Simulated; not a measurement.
# CaTa4O2: a trial structure relaxed, part 3 of 3

Where does this trial cell of CaTa4O2 go when cell and atoms are let free?

DFT PBE, scalar-relativistic, plane waves, PAW. The steps go on from the part before.

**5. Spin check on a coarse mesh**

Contents of input.yaml:

```yaml
crystal:
  lattice:
    - [0.0, 4.2414065422, 4.2414065422]
    - [4.2414065422, 0.0, 4.2414065422]
    - [4.2414065422, 4.2414065422, 0.0]
  atoms:
    - { symbol: Ca, position: [0.25, 0.25, 0.25] }
    - { symbol: Ta, position: [0.6121391188, 0.1635826437, 0.6121391188], spin: 1.0 }
    - { symbol: Ta, position: [0.6121391188, 0.6121391188, 0.6121391188], spin: 1.0 }
    - { symbol: Ta, position: [0.1635826437, 0.6121391188, 0.6121391188], spin: 1.0 }
    - { symbol: Ta, position: [0.6121391188, 0.6121391188, 0.1635826437], spin: 1.0 }
    - { symbol: O, position: [0.0, 0.0, 0.0] }
    - { symbol: O, position: [0.75, 0.75, 0.75] }
basis:
  ecutwfc: 420
kpoints:
  mp_grid: { grid: [4, 4, 4] }
hamiltonian:
  xc: pbe
scf:
  occupations: { method: gaussian, width: 0.1 }
  lower_state_search: "off"
output:
  forces: true
  stress: true
  eigenvalues: true
  populations: true
magnetization:
  spin_polarized: true
```

The run is started by

```bash
> dft run input.yaml --threads 1 --pin off --max-ram 2560MiB --backend cpu --events-out ev --progress --plain --runs-dir out
```

Standard output, cut to the lines that bear on the results:

```text
[...]
SCF converged after 20 iterations
Magnetization: -0.0000 μB (37.0000 up, 37.0000 down)
Absolute magnetization: 0.0000 μB (∫|ρ↑−ρ↓|, with the PAW one-centre terms)
Spin contamination: 0.0000 ħ² per cell (⟨S²⟩ above its minimum at these occupations)
[...]
Free energy (F): -42673.180871 eV
[...]
E sigma→0 (E₀):  -42673.166355 eV
Entropy (-TS):   -0.029032 eV (-4.147 meV/atom)
Fermi energy:    10.080397 eV
[...]
        0.000000      -0.000000       0.062064
  P = ⅓ Tr σ = 0.0621 GPa (0.621 kbar)
--- Band table (eV; the first three rows and the last of 16) ---
[...]
--- Löwdin populations: 7 sites ---
  site symbol       q [e]    m [muB]
     0     Ca      8.6662    -0.0000
     1     Ta     12.8158    -0.0000
     2     Ta     12.8158    -0.0000
     3     Ta     12.8158    -0.0000
     4     Ta     12.8158    -0.0000
     5      O      6.7343    -0.0000
     6      O      6.6039     0.0000
  spilling = 0.009895 (of n_electrons = 74.000000)
```

It took 11 s on 1 thread of AMD EPYC 9R14 (Zen 4), shared host; peak memory 0.49 GiB.

Site by site:

| atom | Löwdin electrons |
| --- | --- |
| Ca1 | 8.67 |
| Ta2 | 12.82 |
| Ta3 | 12.82 |
| Ta4 | 12.82 |
| Ta5 | 12.82 |
| O6 | 6.73 |
| O7 | 6.60 |

The Löwdin counts miss 0.73 of the 74 electrons, which the atomic orbitals do not span, so they are no charges.

The same cell is solved with trial moments on Ta. The largest site moment that stays is 0.00 μB and the cell's total 0.00 μB. The workflow keeps spin only above 0.25 μB on a site, so the next run goes without spin.

**6. Full relaxation**

The end of the coarse run is made exact in the group found at a tolerance of 0.06 Å and reduced to its primitive cell.

Contents of input.yaml:

```yaml
crystal:
  lattice:
    - [0.0, 4.2414065422, 4.2414065422]
    - [4.2414065422, 0.0, 4.2414065422]
    - [4.2414065422, 4.2414065422, 0.0]
  atoms:
    - { symbol: Ca, position: [0.25, 0.25, 0.25] }
    - { symbol: Ta, position: [0.6121391188, 0.1635826437, 0.6121391188] }
    - { symbol: Ta, position: [0.6121391188, 0.6121391188, 0.6121391188] }
    - { symbol: Ta, position: [0.1635826437, 0.6121391188, 0.6121391188] }
    - { symbol: Ta, position: [0.6121391188, 0.6121391188, 0.1635826437] }
    - { symbol: O, position: [0.0, 0.0, 0.0] }
    - { symbol: O, position: [0.75, 0.75, 0.75] }
basis:
  ecutwfc: 420
kpoints:
  mp_grid: { grid: [8, 8, 8] }
hamiltonian:
  xc: pbe
scf:
  occupations: { method: gaussian, width: 0.1 }
output:
  forces: true
  stress: true
  eigenvalues: true
  write_density: true
  write_potential: true
  elf: true
  volumetric_format: npy
relax:
  adjacent_minimum: "off"
  f_tol: 0.01
  max_steps: 80
  cell: { stress_tol: 0.05 }
```

The run is started by

```bash
> dft run input.yaml --threads 1 --pin off --max-ram 2560MiB --backend cpu --events-out ev --progress --plain --runs-dir out
```

Standard output:

```text
Warning: RAYON_NUM_THREADS=1 ignored (pool sized by the plan → 1); use --threads N
[... 10 set-up lines as earlier in the session ...]
Crystal: 7 atoms, lattice volume = 152.602 Å³
Basis set: ecut = 420 eV, 2975 PW (Γ), exchange–correlation on 90×90×90 points (8 copies of the dense FFT grid, shifted against one another)
Bands: 45, of which v1, the nominal top of the filled ones, is band 37 counted from 1 (36 counted from 0)
[... 1 set-up line as earlier in the session ...]
Space group: F-43m (ITA 216), of the structure as read, at distance tolerance 5.3e-5 Å
k-points: 29 of 512 (time reversal used)
[... 10 set-up lines as earlier in the session ...]
SCF iter   1: F=—  HF=-42673.173615 eV  |F-HF|=—  |Δ(HF+E_count)|=         —  Δρ=9.58e-3  dr2=1.64e-1  ethr=1.77e-3  ⟨swp⟩=7.8  Hψ=5823  notcnv=0
preconditioner: auto → Kerker (q_TF=auto, 2.418 Å⁻¹)  [metal: Δε(μ)=0.027 eV  Ē_g=4.977 eV  σ=0.100 eV  W_gap=0.15  n_scr=26 (ndim 8)  ℏωp=17.0 eV  f_vac=0.000  D(μ)=6.20/eV (n_scr^D=58)]
SCF iter   2: F=—  HF=-42673.155505 eV  |F-HF|=—  |Δ(HF+E_count)|=   1.81e-2  Δρ=5.29e-3  dr2=5.51e-2  ethr=2.22e-4  ⟨swp⟩=1.0  Hψ=1537  notcnv=0
SCF iter   3: F=—  HF=-42673.147698 eV  |F-HF|=—  |Δ(HF+E_count)|=   7.81e-3  Δρ=7.20e-4  dr2=8.42e-4  ethr=7.45e-5  ⟨swp⟩=2.0  Hψ=1603  notcnv=0
SCF iter   4: F=—  HF=-42673.147738 eV  |F-HF|=—  |Δ(HF+E_count)|=   4.02e-5  Δρ=3.48e-4  dr2=1.88e-4  ethr=1.14e-6  ⟨swp⟩=2.0  Hψ=1750  notcnv=0
SCF iter   5: F=—  HF=-42673.147718 eV  |F-HF|=—  |Δ(HF+E_count)|=   1.98e-5  Δρ=1.03e-4  dr2=2.73e-5  ethr=2.54e-7  ⟨swp⟩=2.0  Hψ=1622  notcnv=0
SCF iter   6: F=—  HF=-42673.147908 eV  |F-HF|=—  |Δ(HF+E_count)|=   1.90e-4  Δρ=4.55e-5  dr2=4.95e-6  ethr=3.69e-8  ⟨swp⟩=2.0  Hψ=1725  notcnv=0
SCF iter   7: F=—  HF=-42673.147908 eV  |F-HF|=—  |Δ(HF+E_count)|=   2.75e-7  Δρ=1.06e-5  dr2=4.24e-7  ethr=6.68e-9  ⟨swp⟩=2.0  Hψ=1462  notcnv=0
SCF iter   8: F=-42673.147908 eV  HF=-42673.147908 eV  |F-HF|=6.46e-9  |Δ(HF+E_count)|=   2.77e-8  Δρ=2.21e-6  dr2=1.63e-8  ethr=1.35e-10  ⟨swp⟩=14.8  Hψ=8953  notcnv=0
SCF 1 converged in 8 iterations: F = -42673.147908 eV  dr2 = 1.63e-8
relax step   1: F+E_penalty+E_count = -42673.14790809 eV  Δ(F+E_penalty+E_count) = +0.000e0 eV  max|allowed force component| = 4.453e-2 eV/Å  Δτ_max = 0.0000 Å  P = +0.115 GPa  Ω = 152.602 Å³  (8 SCF iters, dr2 threshold 1.00e-7 eV, accepted)
Crystal: 7 atoms, lattice volume = 152.678 Å³
[... 2 set-up lines as earlier in the session ...]
iter 1 solved again at ethr=9.87e-7 eV; its pass at ethr=3.10e-3 eV (dr2=7.31e-4 eV) is discarded
SCF iter   1: F=—  HF=-42673.148059 eV  |F-HF|=—  |Δ(HF+E_count)|=         —  Δρ=4.78e-4  dr2=7.60e-4  ethr=9.87e-7  ⟨swp⟩=1.1  Hψ=4812  notcnv=0
preconditioner: auto → Kerker (q_TF=auto, 2.418 Å⁻¹)  [metal: Δε(μ)=0.020 eV  Ē_g=4.977 eV  σ=0.100 eV  W_gap=0.11  n_scr=26 (ndim 8)  ℏωp=17.0 eV  f_vac=0.000  D(μ)=6.41/eV (n_scr^D=58)]
SCF iter   2: F=—  HF=-42673.147947 eV  |F-HF|=—  |Δ(HF+E_count)|=   1.12e-4  Δρ=2.43e-4  dr2=2.43e-4  ethr=9.87e-7  ⟨swp⟩=1.0  Hψ=1305  notcnv=0
SCF iter   3: F=—  HF=-42673.147894 eV  |F-HF|=—  |Δ(HF+E_count)|=   5.36e-5  Δρ=4.59e-5  dr2=2.69e-6  ethr=3.29e-7  ⟨swp⟩=2.0  Hψ=1660  notcnv=0
SCF iter   4: F=—  HF=-42673.148093 eV  |F-HF|=—  |Δ(HF+E_count)|=   2.00e-4  Δρ=1.85e-5  dr2=4.97e-7  ethr=3.63e-9  ⟨swp⟩=2.4  Hψ=1967  notcnv=0
iter 5 did not close the SCF: its close was put off for the readings that it lacked (scf_convergence_deferred on its scf_iter line)
SCF iter   5: F=-42673.148093 eV  HF=-42673.148093 eV  |F-HF|=2.10e-8  |Δ(HF+E_count)|=   1.06e-8  Δρ=5.95e-6  dr2=8.20e-8  ethr=6.72e-10  ⟨swp⟩=2.1  Hψ=1708  notcnv=0
SCF iter   6: F=-42673.148093 eV  HF=-42673.148093 eV  |F-HF|=4.22e-10  |Δ(HF+E_count)|=   1.91e-9  Δρ=1.23e-6  dr2=3.95e-9  ethr=1.11e-10  ⟨swp⟩=6.8  Hψ=7871  notcnv=0
SCF 2 converged in 6 iterations: F = -42673.148093 eV  dr2 = 3.95e-9
relax step   2: F+E_penalty+E_count = -42673.14809343 eV  Δ(F+E_penalty+E_count) = -1.853e-4 eV  max|allowed force component| = 2.131e-2 eV/Å  Δτ_max = 0.0026 Å  P = +0.134 GPa  Ω = 152.678 Å³  energy of the carried Pulay correction = -8.426e-5 eV  (6 SCF iters, dr2 threshold 1.24e-7 eV, accepted)
Crystal: 7 atoms, lattice volume = 152.880 Å³
iter 1 solved again at ethr=1.66e-6 eV; its pass at ethr=3.10e-3 eV (dr2=1.23e-3 eV) is discarded
SCF iter   1: F=—  HF=-42673.147904 eV  |F-HF|=—  |Δ(HF+E_count)|=         —  Δρ=6.08e-4  dr2=1.24e-3  ethr=1.66e-6  ⟨swp⟩=1.0  Hψ=4818  notcnv=0
preconditioner: auto → Kerker (q_TF=auto, 2.418 Å⁻¹)  [metal: Δε(μ)=0.019 eV  Ē_g=4.976 eV  σ=0.100 eV  W_gap=0.10  n_scr=26 (ndim 8)  ℏωp=17.0 eV  f_vac=0.000  D(μ)=6.46/eV (n_scr^D=58)]
SCF iter   2: F=—  HF=-42673.147828 eV  |F-HF|=—  |Δ(HF+E_count)|=   7.61e-5  Δρ=2.97e-4  dr2=3.60e-4  ethr=1.66e-6  ⟨swp⟩=1.0  Hψ=1305  notcnv=0
SCF iter   3: F=—  HF=-42673.147788 eV  |F-HF|=—  |Δ(HF+E_count)|=   3.94e-5  Δρ=4.08e-5  dr2=5.64e-6  ethr=4.86e-7  ⟨swp⟩=1.2  Hψ=1325  notcnv=0
SCF iter   4: F=—  HF=-42673.147980 eV  |F-HF|=—  |Δ(HF+E_count)|=   1.92e-4  Δρ=1.81e-5  dr2=8.91e-7  ethr=7.62e-9  ⟨swp⟩=2.0  Hψ=1776  notcnv=0
SCF iter   5: F=—  HF=-42673.147980 eV  |F-HF|=—  |Δ(HF+E_count)|=   1.34e-7  Δρ=9.76e-6  dr2=1.80e-7  ethr=1.20e-9  ⟨swp⟩=2.0  Hψ=1783  notcnv=0
SCF iter   6: F=-42673.147980 eV  HF=-42673.147980 eV  |F-HF|=7.57e-9  |Δ(HF+E_count)|=   2.96e-8  Δρ=2.40e-6  dr2=1.31e-8  ethr=6.04e-11  ⟨swp⟩=9.3  Hψ=8238  notcnv=0
SCF 3 converged in 6 iterations: F = -42673.147980 eV  dr2 = 1.31e-8
relax step   3: F+E_penalty+E_count = -42673.14797976 eV  Δ(F+E_penalty+E_count) = +1.137e-4 eV  max|allowed force component| = 8.501e-4 eV/Å  Δτ_max = 0.0007 Å  P = -0.031 GPa  Ω = 152.880 Å³  energy of the carried Pulay correction = -3.087e-4 eV  (6 SCF iters, dr2 threshold 4.47e-8 eV, accepted)
Initial wavefunctions: pseudopotential atomic-orbital guess (no wavefunctions were taken with the density)
iter 1 solved again at ethr=4.08e-7 eV; its pass at ethr=3.10e-3 eV (dr2=3.02e-4 eV) is discarded
SCF iter   1: F=—  HF=-42673.147915 eV  |F-HF|=—  |Δ(HF+E_count)|=         —  Δρ=9.13e-5  dr2=2.99e-7  ethr=4.08e-7  ⟨swp⟩=3.1  Hψ=8713  notcnv=0
eigensolver tolerance schedule: the retry pair's looser diagonalisation over-reported the residual by 1008.90 of it (diagonalisation noise at 0.15 of the residual, at the tolerance the schedule requests for it); recorded, not acted on — ethr = c·dr2/N_el stays at c = 1.0e-1
preconditioner: auto → Kerker (q_TF=auto, 2.418 Å⁻¹)  [metal: Δε(μ)=0.020 eV  Ē_g=4.974 eV  σ=0.100 eV  W_gap=0.11  n_scr=26 (ndim 8)  ℏωp=17.0 eV  f_vac=0.000  D(μ)=6.42/eV (n_scr^D=58)]
SCF iter   2: F=—  HF=-42673.148211 eV  |F-HF|=—  |Δ(HF+E_count)|=   2.96e-4  Δρ=4.63e-5  dr2=7.86e-8  ethr=4.04e-10  ⟨swp⟩=2.9  Hψ=2464  notcnv=0
SCF iter   3: F=—  HF=-42673.148245 eV  |F-HF|=—  |Δ(HF+E_count)|=   3.36e-5  Δρ=4.19e-6  dr2=1.14e-8  ethr=1.06e-10  ⟨swp⟩=2.1  Hψ=1706  notcnv=0
SCF iter   4: F=—  HF=-42673.148245 eV  |F-HF|=—  |Δ(HF+E_count)|=   1.19e-7  Δρ=8.93e-7  dr2=1.16e-9  ethr=1.55e-11  ⟨swp⟩=2.0  Hψ=1553  notcnv=0
SCF iter   5: F=—  HF=-42673.148245 eV  |F-HF|=—  |Δ(HF+E_count)|=  2.47e-10  Δρ=2.20e-7  dr2=1.50e-10  ethr=1.57e-12  ⟨swp⟩=2.0  Hψ=1656  notcnv=0
SCF iter   6: F=-42673.148245 eV  HF=-42673.148245 eV  |F-HF|=0.00e0  |Δ(HF+E_count)|=  1.46e-11  Δρ=1.14e-7  dr2=1.94e-11  ethr=1.00e-12  ⟨swp⟩=7.1  Hψ=6294  notcnv=0
SCF 4 converged in 6 iterations: F = -42673.148245 eV  dr2 = 1.94e-11
relax step   4: F+E_penalty+E_count = -42673.14824493 eV  Δ(F+E_penalty+E_count) = -2.652e-4 eV  max|allowed force component| = 9.223e-4 eV/Å  Δτ_max = 0.0000 Å  P = -0.028 GPa  Ω = 152.880 Å³  stress off target by 2.81e-2 GPa  SCF on the basis re-selected at this cell (its energy is not comparable with the rows above)  (6 SCF iters)
basis re-selected at this cell: Δ(F+E_penalty+E_count) = -2.652e-4 eV, ΔP = +0.003 GPa vs the last step (what re-selecting the basis moved, of the pressure what is left beyond the Pulay correction that the steps carried, after the strain that the cell walked since its last selection, with what the two solves' SCF thresholds leave and, on support functions, any second-order correction that the steps lacked; it is no measure of the basis error at this ecutwfc). This SCF's stress stands 2.81e-2 GPa from its target on what of the cell is left free (relax.cell.stress_tol is 5.00e-2 GPa) and its largest allowed force component is 9.22e-4 eV/Å (relax.f_tol is 1.00e-2 eV/Å): within both
SCF converged after 6 iterations
Free energy (F): -42673.148245 eV
Harris-Foulkes:  -42673.148245 eV  (|F-HF|=0.00e0)
Internal energy: -42673.116137 eV  (E = F + TS)
E sigma→0 (E₀):  -42673.132191 eV
Entropy (-TS):   -0.032108 eV (-4.587 meV/atom)
Fermi energy:    9.958021 eV
--- Per-component energies (eV) ---
  E_band       = -985.564780
  E_kinetic    = 2076.438183
  E_local      = -5471.771413  (includes V_loc(G=0)·N_el)
  E_nonlocal   = 220.834262
  E_hartree    = 1967.669985
  E_xc         = -1148.879804
  E_vxc        = -1162.480448  (∫ρ·V_xc dr)
  E_paw        = -34758.649775  (= ΣΔE_a)
  E_vpaw       = -583.930805  (= ΣTr[D̂ρ^β])
  E_aug_tail   = 0.005338  (compensation charges beyond the density's cutoff)
  E_ewald      = -5558.762914
  E_smearing   = -0.032108  (= −TS)
  E_closure    = 0.000000  (closes the sum)
  Σ components = -42673.148245   (vs F -42673.148245, Δ=0.00e0)
--- Forces (eV/Å), atoms counted from 1 ---
  atom   1  Ca     0.00000000    -0.00000000    -0.00000000
  atom   2  Ta     0.00092232    -0.00092232     0.00092232
  atom   3  Ta    -0.00092232    -0.00092232    -0.00092232
  atom   4  Ta    -0.00092232     0.00092232     0.00092232
  atom   5  Ta     0.00092232     0.00092232    -0.00092232
  atom   6  O      0.00000000    -0.00000000    -0.00000000
  atom   7  O      0.00000000    -0.00000000    -0.00000000
  max |Σ_I F_I| component: 1.74e-16 eV/Å
--- Stress (GPa, compression-positive) ---
       -0.028074       0.000000       0.000000
        0.000000      -0.028074      -0.000000
        0.000000      -0.000000      -0.028074
  P = ⅓ Tr σ = -0.0281 GPa (-0.281 kbar)
--- Band table (eV; the first three rows and the last of 29) ---
  k-point 0: bands = ["-57.7753", "-57.6635", "-57.6635", "-57.6635", "-30.3027", "-25.2232", "-24.5594", "-24.5594", "-24.5594", "-24.3957", "-24.3957", "-23.9845", "-23.9845", "-23.9845", "-23.8157", "-23.8157", "-23.8157", "-11.3211", "-11.3211", "-11.3211", "-11.0083", "-5.7881", "2.4475", "2.4475", "2.4475", "5.5995", "7.8567", "7.8567", "7.8567", "8.4276", "8.8495", "8.8495", "8.8775", "8.8775", "8.8775", "9.5938", "9.5938", "9.5938", "12.4858", "12.4858", "12.9123", "12.9123", "12.9123", "12.9638", "12.9638"]
  k-point 1: bands = ["-57.7744", "-57.6644", "-57.6635", "-57.6635", "-30.3028", "-25.1999", "-24.5579", "-24.5531", "-24.5531", "-24.3929", "-24.3929", "-23.9912", "-23.9912", "-23.9845", "-23.8477", "-23.8191", "-23.8191", "-11.3216", "-11.3210", "-11.3210", "-10.9891", "-5.7875", "2.4156", "2.4725", "2.4725", "5.6859", "7.9041", "7.9051", "7.9051", "8.3973", "8.7733", "8.7733", "8.8610", "8.9709", "8.9709", "9.5813", "9.5877", "9.5877", "12.2205", "12.2205", "12.3933", "12.6563", "12.6563", "12.8926", "13.0060"]
  k-point 2: bands = ["-57.7721", "-57.6667", "-57.6635", "-57.6635", "-30.3028", "-25.1394", "-24.5527", "-24.5380", "-24.5380", "-24.3847", "-24.3847", "-24.0095", "-24.0095", "-23.9845", "-23.9303", "-23.8266", "-23.8266", "-11.3226", "-11.3209", "-11.3209", "-10.9427", "-5.7863", "2.3396", "2.5342", "2.5342", "5.9292", "7.9645", "8.0290", "8.0290", "8.3504", "8.6654", "8.6654", "8.8183", "9.1248", "9.1248", "9.5658", "9.6102", "9.6102", "11.5271", "11.6927", "11.6927", "12.2670", "12.2670", "12.8461", "13.0127"]
  k-point 28: bands = ["-57.7664", "-57.6725", "-57.6635", "-57.6635", "-30.3029", "-24.9363", "-24.6084", "-24.5008", "-24.4701", "-24.3855", "-24.3565", "-24.0853", "-24.0461", "-24.0205", "-24.0197", "-23.8749", "-23.8714", "-11.3227", "-11.3214", "-11.3214", "-10.8334", "-5.7835", "2.0879", "2.7182", "2.7616", "7.2969", "7.3544", "7.5958", "8.3031", "8.4500", "8.4854", "8.6965", "8.8769", "9.0514", "9.5696", "9.6748", "9.6977", "10.4538", "10.6029", "10.6796", "10.8227", "11.5291", "11.6960", "11.8739", "12.6387"]
--- Relaxed structure (3 steps of the walk, 3 accepted, 1 SCFs on fresh bases) ---
  F+E_penalty+E_count = -42673.14824493 eV   max|allowed force component| = 9.223e-4 eV/Å   (the final SCF, on the basis selected at the relaxed cell)
  cell:  # Å, volume = 152.8796 Å³
    - [1.1464587074015077e-33, 4.243978428678214, 4.243978428678214]
    - [4.243978428678214, -3.210084380724221e-33, 4.243978428678214]
    - [4.243978428678214, 4.243978428678214, -3.897959605165126e-33]
  atoms:
    - { symbol: Ca, position: [0.25, 0.25, 0.25] }
    - { symbol: Ta, position: [0.6120055912310146, 0.16398322630695572, 0.6120055912310146] }
    - { symbol: Ta, position: [0.6120055912310146, 0.6120055912310146, 0.6120055912310146] }
    - { symbol: Ta, position: [0.16398322630695572, 0.6120055912310146, 0.6120055912310146] }
    - { symbol: Ta, position: [0.6120055912310146, 0.6120055912310146, 0.16398322630695572] }
    - { symbol: O, position: [-2.9811151953138965e-18, -2.9719857931273913e-18, -2.979289314876591e-18] }
    - { symbol: O, position: [0.7499999999999999, 0.7499999999999999, 0.7499999999999999] }
```

Wall time 37 s (1 thread of AMD EPYC 9R14 (Zen 4), shared host); peak memory 0.55 GiB.

Relaxation path:

```csv
step,energy from step 1 (eV/cell),largest force component (eV/Å),pressure (GPa),volume (Å³)
1,0.0000,0.0445,0.12,152.60
2,-0.0002,0.0213,0.13,152.68
3,-0.0001,0.0008,-0.03,152.88
4,-0.0003,0.0009,-0.03,152.88
```

Step 1 is the start. Step 4 repeats the geometry before it on a plane-wave basis chosen anew for that cell, so its energy need not be comparable with the rows above.

Lengths and angles in the start's conventional setting:

|  | before | after | change |
| --- | --- | --- | --- |
| a (Å) | 8.483 | 8.488 | +0.1 % |
| b (Å) | 8.483 | 8.488 | +0.1 % |
| c (Å) | 8.483 | 8.488 | +0.1 % |
| volume (Å³/atom) | 21.80 | 21.84 | +0.2 % |
| shortest distance (Å) | 2.026 | 2.029 | +0.2 % |
| space group (0.01 Å) | F-43m | F-43m | same |

The run keeps the 24 symmetry operations of the start, so it could not have lowered the symmetry.

The maps below are laid out on this run's own conventional cell (a, b, c = 8.488, 8.488, 8.488 Å).

Density in a lattice plane of the grid's cell (edges 8.49 and 8.49 Å, at 0.250 of the third edge), which holds Ca and O.

Ten even steps from ' ' (0.07 e/Å³) to '@' (7.57 e/Å³):
```
                                                
                                                
            ..                                  
        ..==**==..                --++--        
        ::**@@##::              ..**@@**..      
        ..==**==..                --++--        
            ..                                  
                                                
                                                
                                                
                                                
                                                
                                    ..          
          --++--                ..==**==..      
        ..**@@**..              ::**@@##::      
          --++--                ..==**==..      
                                    ..          
                                                
                                                
                                                
```
Columns run along the first of these edges and rows up along the second, over one cell in 24 and 20 even steps from the bottom left corner. Atoms in the plane (fractional): Ca at (0.25, 0.75), Ca at (0.75, 0.25), O at (0.25, 0.25), O at (0.75, 0.75).

ELF in the same plane.

Ten even steps from '0' (0.06) to '9' (0.86):
```
344322222344310013431001
133100000133100001210000
231016761013210015751001
430189998103431269896213
530299899203542387178324
430179998103431269896213
231016761013210015751001
133100000133100001210000
344322222344310013431001
432134543123432134543123
310013431001344322222344
100001210000133100000133
210015751001231016761013
431269896213430189998103
542387178324530299899203
431269896213430179998103
210015751001231016761013
100001210000133100000133
310013431001344322222344
432134543123432134543123
```
Columns run along the first of these edges and rows up along the second, over one cell in 24 and 20 even steps from the bottom left corner. Atoms in the plane (fractional): Ca at (0.25, 0.75), Ca at (0.75, 0.25), O at (0.25, 0.25), O at (0.75, 0.75).

Both are smooth fields of the valence electrons: close to the nuclei they are not physical.

Maxima of ELF outside the ion cores: 0.83 in the shell around O, 0.6 Å from O; 0.79 between the atoms, 1.9 Å from Ta.

**7. Summary of results**

What follows sums up all 3 parts. Changes of volume or cell count from the first structure of part 1.

```
                                                              quantity                                                                      value
                                symmetry at the end (tolerance 0.05 Å)                                                space group F-43m (No. 216)
                                                     conventional cell  a = 8.488 Å, b = 8.488 Å, c = 8.488 Å, α = 90.00°, β = 90.00°, γ = 90.00°
                                                                volume                                                              21.84 Å³/atom
energy over the elements (uncorrected; H, N, O, F and Cl as molecules)                                                              +0.38 eV/atom
                                                       gap on the mesh                                                               none (metal)
```

In words: The space group F-43m (No. 216) is kept, and the volume per atom grows by 42.3 % from the first guess. The formation energy is positive, so the separate elements lie lower. No finished test with a distortion of lower symmetry is shown, so the end may be a saddle point. Spin-orbit coupling is left out for Ta. Where forces pass 15 eV/Å atoms stand far too close, the PAW spheres overlap strongly and those numbers are rough. Other magnetic orders were not searched.
